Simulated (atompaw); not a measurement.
# Pseudopotential generation for Zn: PAW (atompaw), PBEsol

Do these settings give a usable potential? It is generated, then checked for scattering, ghosts and hardness.

The numbers are computed with atompaw 4.2.0.5 (PBEsol, scalar-relativistic, spin-unpolarised reference atom).

## Step 1: Starting point

The settings as typed:

```
element                 : zinc (Zn, Z = 30)
type                    : PAW
frozen core             : [Ar]
valence charge          : 12
reference configuration : 3d10 4s2 4p0
partial waves           : 4s (bound): rc 3.00 bohr; 4s channel at 0.4 Ry: rc 1.90 bohr; 4p (bound, empty): rc 3.00 bohr; 4p channel at 0.25 Ry: rc 3.00 bohr; 3d (bound): rc 1.30 bohr; 3d channel at 0.3 Ry: rc 1.30 bohr
local potential         : bessel scheme, radius 2.20 bohr
core correction         : smooth core density matched at 2.10 bohr
augmentation charge     : gaussian compensation charge, radius 2.80 bohr; PAW radius 3.00 bohr; waves and projectors: custom polynom gramschmidtortho
```

## Step 2: The generation run

File Zn.input:

```
Zn 30
GGA-PBESOL scalarrelativistic loggrid 1500 logderivrange -3 5 201
4 4 3 0 0 0
4 1 0
0 0 0
c
c
c
v
c
c
v
v
2
3.00 2.80 2.20 2.10
y
0.4
n
y
0.25
n
y
0.3
n
custom polynom gramschmidtortho gaussian
bessel
3.00
1.90
3.00
3.00
1.30
1.30
PWSCFOUT
UPFDX 0.0125d0 UPFXMIN -7.d0 UPFZMESH 30.d0
END
```

Started as:

```bash
atompaw < Zn.input > Zn.log
```

The output, the file Zn (summary file):

```text
 Completed calculations for Zn (AE)

 Exchange-correlation type: GGA, Perdew-Burke-Ernzerhof modified (PBEsol)

 Radial integration grid is logarithmic 
 r0 =   2.7940573E-04 h =   8.3821719E-03   n =      1500 rmax =   8.0000000E+01

 Scalar relativistic calculation

 AEatom converged in  44 iterations
   nz     =  30.00
   delta  =       1.273166012635E-17

 All Electron Orbital energies:         
  n  l      occupancy      energy
  1  0      2.0000000E+00 -6.9950447E+02
  2  0      2.0000000E+00 -8.5058369E+01
  3  0      2.0000000E+00 -9.4756721E+00
  4  0      2.0000000E+00 -4.4086323E-01
  2  1      6.0000000E+00 -7.3753320E+01
  3  1      6.0000000E+00 -6.1192042E+00
  4  1      0.0000000E+00 -7.9042663E-02
  3  2      1.0000000E+01 -7.4739598E-01

 Total energy
   Total                    :    -3589.20172691634798

 ---
 Completed calculations for Zn (SC)

 Exchange-correlation type: GGA, Perdew-Burke-Ernzerhof modified (PBEsol)

 Radial integration grid is logarithmic 
 r0 =   2.7940573E-04 h =   8.3821719E-03   n =      1500 rmax =   8.0000000E+01

 Scalar relativistic calculation

 SCatom converged in   1 iterations
   nz     =  30.00
   delta  =       8.353014718513E-18

 Valence Electron Orbital energies:         
  n  l      occupancy      energy
   4  0      2.0000000E+00 -4.4086323E-01
   4  1      0.0000000E+00 -7.9042663E-02
   3  2      1.0000000E+01 -7.4739598E-01

 Total energy
   Total                    :    -3589.20172691612015
   Valence                  :     -240.92330436241582

 PAW parameters: 
       lmax =            2
         rc =    3.0177403361801325     
        irc =         1109
   rc_shape =    2.8219962404397023     
    rc_vloc =    2.2129673113778856     
    rc_core =    2.1044091646454213     
   Vloc: truncated form - Vps(r)=A.sin(qr)/r for r<rc
   Projector type: polynomial pseudization + Gram-Schmidt ortho.
   Gaussian compensation charge shape with gausstol =   1.0000E-04

 Number of basis functions     6
 No.   n  nodes  l      Energy         Cp coeff         Occ
  1    4    3    0   -0.4408632E+00  0.1000000E+01  0.2000000E+01
  2  999    4    0    0.4000000E+00 -0.2954680E+00  0.0000000E+00
  3    4    2    1   -0.7904266E-01  0.1000000E+01  0.0000000E+00
  4  999    3    1    0.2500000E+00  0.4263932E-02  0.0000000E+00
  5    3    0    2   -0.7473960E+00  0.1000000E+01  0.1000000E+02
  6  999    1    2    0.3000000E+00  0.5208218E-01  0.0000000E+00

 Eigenvalues of overlap operator (in the basis of projectors):
    1        2.71639571E-01
    2        6.23283898E-01
    3        7.42423394E-01
    4        1.36135905E+00
    5        7.82794845E+00
    6        1.88079868E+01

 Orbital leakage outside PAW augmentation regions
   orb  is_core?  %out_of_sphere
   1 0    T           0.00
   2 0    T           0.00
   3 0    T           0.00
   4 0    F          30.60
   2 1    T          -0.00
   3 1    T           0.00
   4 1    F          69.63
   3 2    F           0.72

 Summary of PAW energies
   Total valence energy     :   -240.92300499197728
   Smooth energy            :     53.71812694294988
   One center               :   -294.64113193492716
   Smooth kinetic           :     48.43647995399348
   Vloc energy              :      9.77189384840252
   Smooth exch-corr         :     -7.71324123033934
   One-center xc            :   -132.42134543736515
```

It took 5.1 s on 1 thread of Intel Xeon 6975P-C, shared host.

All-electron and pseudo partial waves u(r) = r·R(r), from the program's wave files:

| r (bohr) | 4p AE | 4p PS |
| --- | --- | --- |
| 0.115 | 0.0949 | 0.0024 |
| 0.231 | 0.0140 | 0.0098 |
| 0.346 | -0.0985 | 0.0217 |
| 0.462 | -0.1554 | 0.0381 |
| 0.577 | -0.1547 | 0.0584 |
| 0.692 | -0.1176 | 0.0821 |
| 0.808 | -0.0616 | 0.1090 |
| 0.923 | 0.0007 | 0.1379 |
| 1.038 | 0.0632 | 0.1685 |
| 1.154 | 0.1231 | 0.2004 |
| 1.269 | 0.1775 | 0.2322 |
| 1.385 | 0.2270 | 0.2640 |
| 1.500 | 0.2706 | 0.2946 |
| 1.615 | 0.3091 | 0.3239 |
| 1.731 | 0.3429 | 0.3514 |
| 1.846 | 0.3720 | 0.3765 |
| 1.962 | 0.3971 | 0.3993 |
| 2.077 | 0.4183 | 0.4192 |
| 2.192 | 0.4361 | 0.4364 |
| 2.308 | 0.4510 | 0.4510 |
| 2.423 | 0.4629 | 0.4628 |
| 2.538 | 0.4722 | 0.4722 |
| 2.654 | 0.4793 | 0.4793 |
| 2.769 | 0.4842 | 0.4842 |
| 2.885 | 0.4873 | 0.4873 |
| 3.000 | 0.4887 | 0.4887 |

## Step 3: Does it scatter like the atom?

Taken from the files of the generation run. The phase is arctan(r·u′/u) with u = r·R, unwrapped, with energies in Ry. A pole is an energy at which the radial function vanishes at the test radius. The pseudo phase is shifted by a multiple of π to meet the all-electron one at the reference energy. Levels narrower than the energy grid can be missing from the poles. The last column is the largest difference on the grid between −1 and +1 Ry.

| channel | radius (bohr) | reference (Ry) | poles AE | poles PS | window around the reference with phases within 0.05 rad (Ry) | largest difference near zero (rad) |
| --- | --- | --- | --- | --- | --- | --- |
| s | 3.02 | -0.44 | 0.28 | 0.28, 2.48 | below 1.8 | 0.000 |
| p | 3.02 | -0.08 | 1.15 | 1.15 | below 3.1 | 0.000 |
| d | 3.02 | -0.75 | -0.72, 2.74 | -0.72, 2.77 | below 4.4 | 0.001 |

Phases (rad) along the scan:

| E (Ry) | d AE | d PS | p AE | p PS |
| --- | --- | --- | --- | --- |
| -3.00 | 1.386 | 1.386 | 1.369 | 1.369 |
| -2.52 | 1.371 | 1.371 | 1.347 | 1.347 |
| -2.04 | 1.350 | 1.350 | 1.318 | 1.317 |
| -1.56 | 1.320 | 1.320 | 1.272 | 1.272 |
| -1.08 | 1.261 | 1.261 | 1.191 | 1.191 |
| -0.60 | -1.802 | -1.801 | 0.999 | 0.999 |
| -0.12 | -1.950 | -1.950 | 0.171 | 0.171 |
| 0.36 | -2.147 | -2.147 | -1.173 | -1.173 |
| 0.84 | -2.778 | -2.778 | -1.484 | -1.484 |
| 1.32 | -4.037 | -4.035 | -1.608 | -1.609 |
| 1.80 | -4.472 | -4.469 | -1.698 | -1.698 |
| 2.28 | -4.628 | -4.625 | -1.799 | -1.801 |
| 2.76 | -4.715 | -4.711 | -1.977 | -1.989 |
| 3.24 | -4.784 | -4.777 | -2.540 | -2.634 |
| 3.72 | -4.856 | -4.843 | -3.915 | -4.027 |
| 4.20 | -4.965 | -4.931 | -4.382 | -4.428 |
| 4.68 | -5.222 | -5.101 | -4.532 | -4.564 |

## Step 4: Cutoff and ghost test in a Bessel basis

A separate test, outside the generator: the pseudo-atom's Hamiltonian at the reference potential is diagonalised in spherical Bessel functions j_l(qr) that vanish at 20 bohr, with q² up to the cutoff.

All-electron valence levels (Ry): 4s -0.4409, 4p -0.0790, 3d -0.7474. The lowest levels of each channel (Ry) by cutoff; the last column sums, over occupied levels, occupation times the distance from the level at 400 Ry. A positive value at high cutoff is not a bound level.

| cutoff (Ry) | s #1 | p #1 | d #1 | f #1 | Σ f·Δε (mRy) |
| --- | --- | --- | --- | --- | --- |
| 8 | -0.4409 | -0.0790 | 0.0668 | 0.1146 | 8141.5 |
| 15 | -0.4409 | -0.0790 | 0.0664 | 0.1146 | 8137.6 |
| 21 | -0.4409 | -0.0790 | 0.0527 | 0.1146 | 8000.8 |
| 35 | -0.4409 | -0.0790 | -0.5990 | 0.1146 | 1483.5 |
| 45 | -0.4409 | -0.0790 | -0.7222 | 0.1146 | 252.1 |
| 60 | -0.4409 | -0.0790 | -0.7441 | 0.1146 | 32.6 |
| 80 | -0.4409 | -0.0790 | -0.7452 | 0.1146 | 21.5 |
| 90 | -0.4409 | -0.0790 | -0.7465 | 0.1146 | 8.7 |
| 110 | -0.4409 | -0.0790 | -0.7472 | 0.1146 | 2.1 |
| 140 | -0.4409 | -0.0790 | -0.7473 | 0.1146 | 1.2 |
| 160 | -0.4409 | -0.0790 | -0.7473 | 0.1146 | 0.4 |
| 200 | -0.4409 | -0.0790 | -0.7474 | 0.1146 | 0.2 |
| 400 | -0.4409 | -0.0790 | -0.7474 | 0.1146 | 0.0 |

The sum stays within 10 mRy from 90 Ry and within 1 mRy from 160 Ry. The sum leaves out empty levels, which can need more. Ghost test: no level below the all-electron spectrum of its channel (s, p, d, f tested).

## Step 5: Outcome

| quantity | value |
| --- | --- |
| cutoffs for 10 and 1 mRy, occupied levels | 90 Ry and 160 Ry |
| bound ghosts | none found |
| largest phase difference near zero energy, channels read | 0.001 rad |
| lowest eigenvalue of the overlap (Bessel basis) | 0.174 (s) |
| share of valence orbitals outside the PAW sphere | 4s 31 %, 4p 70 %, 3d 1 % |
| UPF file | written |

The potential is hard: the looser tolerance needs 90 Ry. The slowest occupied level is 3d: taken alone it needs 90 Ry to come within 1 mRy, against 6 Ry or less for 4s. No bound ghost shows below the valence levels. Near zero energy the phases of the channels with partial waves agree within 0.001 rad. These are tests on the free atom; a crystal test is still owed.
